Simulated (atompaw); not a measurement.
**Molybdenum: generating and testing a PAW (atompaw) potential**

Do these settings give a usable potential? It is generated, then checked for scattering, ghosts and hardness.

Program: atompaw 4.2.0.5. Reference atom: LDA (PW92), scalar-relativistic, spherical and spin-unpolarised. All values are calculated.

### Step 1. The atom and the settings

Typed settings, in words:

```json
{"element": "molybdenum (Mo, Z = 42)", "type": "PAW", "frozen core": "[Ar] 3d10", "valence charge": "14", "reference configuration": "4s2 4p6 4d5 5s0.75 5p0 (charge +0.25)", "partial waves": "4s (bound): rc 1.75 bohr; 5s (bound): rc 2.05 bohr; 4p (bound): rc 2.05 bohr; 5p (bound, empty): rc 2.05 bohr; 4d (bound): rc 2.05 bohr; 4d channel at 0.8 Ry: rc 2.05 bohr", "local potential": "ultrasoft scheme with l = 3 at 0.5 Ry, radius 1.95 bohr", "core correction": "smooth core density matched at 1.70 bohr", "augmentation charge": "sinc compensation charge, radius 1.75 bohr; PAW radius 2.05 bohr; waves and projectors: custom polynom2 7 10 vanderbiltortho"}
```

An earlier all-electron run gives the scale for the radii.

All-electron outer shells of the reference configuration (LDA (PW92), scalar-relativistic, ld1.x):

| shell | level (eV) | outermost node (bohr) | outermost maximum (bohr) |
| --- | --- | --- | --- |
| 3p | -380.46 | 0.17 | 0.38 |
| 3d | -222.87 | – | 0.32 |
| 4s | -66.01 | 0.51 | 0.99 |
| 4p | -40.19 | 0.52 | 1.06 |
| 5s | -5.71 | 1.34 | 2.89 |
| 4d | -5.51 | 0.53 | 1.38 |
| 5p | -2.31 | 1.54 | 3.86 |

### Step 2. Generating the potential

Mo.input reads:

```
Mo 42
LDA-PW scalarrelativistic loggrid 1500 logderivrange -7 5 301
5 5 4 0 0 0
5 0 0.75
5 1 0
4 2 5
0 0 0
c
c
c
v
v
c
c
v
v
c
v
2
2.05 1.75 1.95 1.70
n
n
y
0.8
n
custom polynom2 7 10 vanderbiltortho sinc
3 0.5 ultrasoft
1.75
2.05
2.05
2.05
2.05
2.05
PWSCFOUT
UPFDX 0.0125d0 UPFXMIN -7.d0 UPFZMESH 42.d0
END
```

Started as:

```console
atompaw < Mo.input > Mo.log
```

Output in the file Mo (summary file):

```text
 Completed calculations for Mo (AE)

 Exchange-correlation type: LDA, Perdew-Wang correlation

 Radial integration grid is logarithmic 
 r0 =   2.0453037E-04 h =   8.5902757E-03   n =      1500 rmax =   8.0000000E+01

 Scalar relativistic calculation

 AEatom converged in  34 iterations
   nz     =  42.00
   delta  =       1.674620913019E-15

 All Electron Orbital energies:         
  n  l      occupancy      energy
  1  0      2.0000000E+00 -1.4550355E+03
  2  0      2.0000000E+00 -2.0565058E+02
  3  0      2.0000000E+00 -3.5058138E+01
  4  0      2.0000000E+00 -4.8519625E+00
  5  0      7.5000000E-01 -4.1983637E-01
  2  1      6.0000000E+00 -1.8399914E+02
  3  1      6.0000000E+00 -2.7963413E+01
  4  1      6.0000000E+00 -2.9537435E+00
  5  1      0.0000000E+00 -1.6968508E-01
  3  2      1.0000000E+01 -1.6380974E+01
  4  2      5.0000000E+00 -4.0487630E-01

 Total energy
   Total                    :    -8088.74653363382549

 ---
 Completed calculations for Mo (SC)

 Exchange-correlation type: LDA, Perdew-Wang correlation

 Radial integration grid is logarithmic 
 r0 =   2.0453037E-04 h =   8.5902757E-03   n =      1500 rmax =   8.0000000E+01

 Scalar relativistic calculation

 SCatom converged in   4 iterations
   nz     =  42.00
   delta  =       1.140281291624E-15

 Valence Electron Orbital energies:         
  n  l      occupancy      energy
   4  0      2.0000000E+00 -4.8519625E+00
   5  0      7.5000000E-01 -4.1983637E-01
   4  1      6.0000000E+00 -2.9537435E+00
   5  1      0.0000000E+00 -1.6968508E-01
   4  2      5.0000000E+00 -4.0487630E-01

 Total energy
   Total                    :    -8088.74653361055152
   Valence                  :     -354.50174475846848

 PAW parameters: 
       lmax =            2
         rc =    2.0595189634594719     
        irc =         1074
   rc_shape =    1.7644356134583645     
    rc_vloc =    1.9560468743187096     
    rc_core =    1.7048305445469789     
   Vloc: Non norm-conserving form with l= 3;e=   5.0000E-01
   Projector type: improved polynomial pseudization + Vanderbilt ortho.
   Sinc^2 compensation charge shape zeroed at   1.7644E+00

 Number of basis functions     6
 No.   n  nodes  l      Energy         Cp coeff         Occ
  1    4    3    0   -0.4851962E+01  0.6987923E+00  0.2000000E+01
  2    5    4    0   -0.4198364E+00  0.1020435E+02  0.7500000E+00
  3    4    2    1   -0.2953743E+01  0.1497156E+01  0.6000000E+01
  4    5    3    1   -0.1696851E+00  0.2812336E+02  0.0000000E+00
  5    4    1    2   -0.4048763E+00 -0.9026922E+01  0.5000000E+01
  6  999    2    2    0.8000000E+00 -0.2451914E-01  0.0000000E+00

 Eigenvalues of overlap operator (in the basis of projectors):
    1        4.14768288E-02
    2        5.11299512E-01
    3        1.82858474E+00
    4        3.64127372E+01
    5        1.44934772E+02
    6        3.58059694E+02

 Orbital leakage outside PAW augmentation regions
   orb  is_core?  %out_of_sphere
   1 0    T           0.00
   2 0    T           0.00
   3 0    T           0.00
   4 0    F           1.97
   5 0    F          90.09
   2 1    T           0.00
   3 1    T           0.00
   4 1    F           5.37
   5 1    F          96.74
   3 2    T           0.00
   4 2    F          37.46

 Summary of PAW energies
   Total valence energy     :   -354.50177796345196
   Smooth energy            :     38.66660798501479
   One center               :   -393.16838594846672
   Smooth kinetic           :     32.48685134402819
   Vloc energy              :     -4.86650362121856
   Smooth exch-corr         :    -12.43203197828191
   One-center xc            :   -225.91128433823002
```

Wall time 4 s (1 thread, shared host).

All-electron and pseudo partial waves u(r) = r·R(r), from the program's wave files:

```tsv
r (bohr)	5p AE	5p PS
0.079	-0.0774	-0.0022
0.158	-0.0019	-0.0088
0.237	0.0903	-0.0192
0.315	0.1192	-0.0326
0.394	0.0916	-0.0484
0.473	0.0331	-0.0654
0.552	-0.0341	-0.0825
0.631	-0.0958	-0.0984
0.710	-0.1447	-0.1119
0.788	-0.1778	-0.1220
0.867	-0.1961	-0.1280
0.946	-0.2004	-0.1292
1.025	-0.1931	-0.1253
1.104	-0.1763	-0.1161
1.183	-0.1523	-0.1019
1.262	-0.1231	-0.0831
1.340	-0.0907	-0.0604
1.419	-0.0555	-0.0341
1.498	-0.0192	-0.0050
1.577	0.0175	0.0261
1.656	0.0540	0.0586
1.735	0.0897	0.0918
1.813	0.1239	0.1246
1.892	0.1571	0.1572
1.971	0.1888	0.1888
2.050	0.2188	0.2188
```

### Step 3. Scattering by logarithmic derivatives

Taken from the files of the generation run. The phase is arctan(r·u′/u) with u = r·R, unwrapped, with energies in Ry. A pole is an energy at which the radial function vanishes at the test radius. The pseudo phase is shifted by a multiple of π to meet the all-electron one at the reference energy. Levels narrower than the energy grid can be missing from the poles. The last column is the largest difference on the grid between −1 and +1 Ry.

| channel | radius (bohr) | reference (Ry) | poles AE | poles PS | window around the reference with phases within 0.05 rad (Ry) | largest difference near zero (rad) |
| --- | --- | --- | --- | --- | --- | --- |
| s | 2.06 | -0.42 | -4.56 | -4.56 | below 1.4 | 0.019 |
| p | 2.06 | -0.17 | -2.42 | -2.42 | the whole range | 0.000 |
| d | 2.06 | -0.40 | 1.01 | 1.01 | below 4.9 | 0.000 |

Phases (rad) along the scan:

```tsv
E (Ry)	s AE	s PS	p AE	p PS
-7.00	1.325	1.323	1.353	1.353
-6.52	1.297	1.295	1.340	1.340
-6.04	1.247	1.245	1.323	1.323
-5.56	1.113	1.111	1.301	1.301
-5.08	-0.269	-0.273	1.270	1.270
-4.60	-1.551	-1.552	1.221	1.220
-4.12	-1.684	-1.685	1.123	1.123
-3.64	-1.741	-1.742	0.822	0.822
-3.16	-1.780	-1.781	-0.766	-0.766
-2.68	-1.815	-1.816	-1.468	-1.468
-2.20	-1.851	-1.851	-1.625	-1.625
-1.72	-1.892	-1.893	-1.700	-1.700
-1.24	-1.944	-1.945	-1.752	-1.752
-0.76	-2.014	-2.014	-1.798	-1.798
-0.28	-2.117	-2.117	-1.845	-1.845
0.20	-2.280	-2.281	-1.901	-1.901
0.68	-2.566	-2.575	-1.972	-1.972
1.16	-3.055	-3.088	-2.073	-2.073
1.64	-3.636	-3.693	-2.233	-2.234
2.12	-4.038	-4.094	-2.514	-2.519
2.60	-4.263	-4.315	-3.008	-3.022
3.08	-4.396	-4.447	-3.612	-3.633
3.56	-4.482	-4.534	-4.028	-4.045
4.04	-4.542	-4.599	-4.256	-4.271
4.52	-4.586	-4.651	-4.390	-4.402
5.00	-4.621	-4.698	-4.475	-4.487
```

### Step 4. Cutoff and ghost test in a Bessel basis

This step uses the generator's waves and projectors in a separate script. Basis: spherical Bessel functions vanishing at 20 bohr, q² up to the cutoff; potential fixed at the reference.

All-electron valence levels (Ry): 4s -4.8520, 5s -0.4198, 4p -2.9537, 5p -0.1697, 4d -0.4049. The lowest levels of each channel (Ry) by cutoff; the last column sums, over occupied levels, occupation times the distance from the level at 400 Ry. A positive value at high cutoff is not a bound level.

```tsv
cutoff (Ry)	s #1	s #2	p #1	p #2	d #1	f #1	Σ f·Δε (mRy)
8	-4.6638	-0.4113	-2.5385	-0.1434	-0.1651	0.0698	4073.2
12	-4.8293	-0.4195	-2.8842	-0.1647	-0.3373	0.0698	800.1
15	-4.8458	-0.4198	-2.9430	-0.1689	-0.3803	0.0698	199.7
21	-4.8519	-0.4198	-2.9534	-0.1696	-0.4043	0.0698	4.8
25	-4.8519	-0.4198	-2.9537	-0.1697	-0.4048	0.0698	0.8
35	-4.8520	-0.4198	-2.9537	-0.1697	-0.4048	0.0698	0.6
400	-4.8520	-0.4198	-2.9537	-0.1697	-0.4049	0.0698	0.0
```

The sum stays within 10 mRy from 21 Ry and within 1 mRy from 25 Ry. The sum leaves out empty levels, which can need more. Ghost test: no level below the all-electron spectrum of its channel (s, p, d, f tested).

### Step 5. Results

| quantity | value |
| --- | --- |
| cutoffs for 10 and 1 mRy, occupied levels | 21 Ry and 25 Ry |
| bound ghosts | none found |
| largest phase difference near zero energy, channels read | 0.019 rad |
| lowest eigenvalue of the overlap (Bessel basis) | 0.695 (s) |
| share of valence orbitals outside the PAW sphere | 4s 2 %, 5s 90 %, 4p 5 %, 5p 97 %, 4d 37 % |
| UPF file | written |

The potential is soft on the atom at that tolerance: the looser tolerance needs 21 Ry. It is free of bound ghosts as far as tested. Near zero energy the phases of the channels with partial waves agree within 0.019 rad. All of this concerns the isolated atom, not yet a solid.
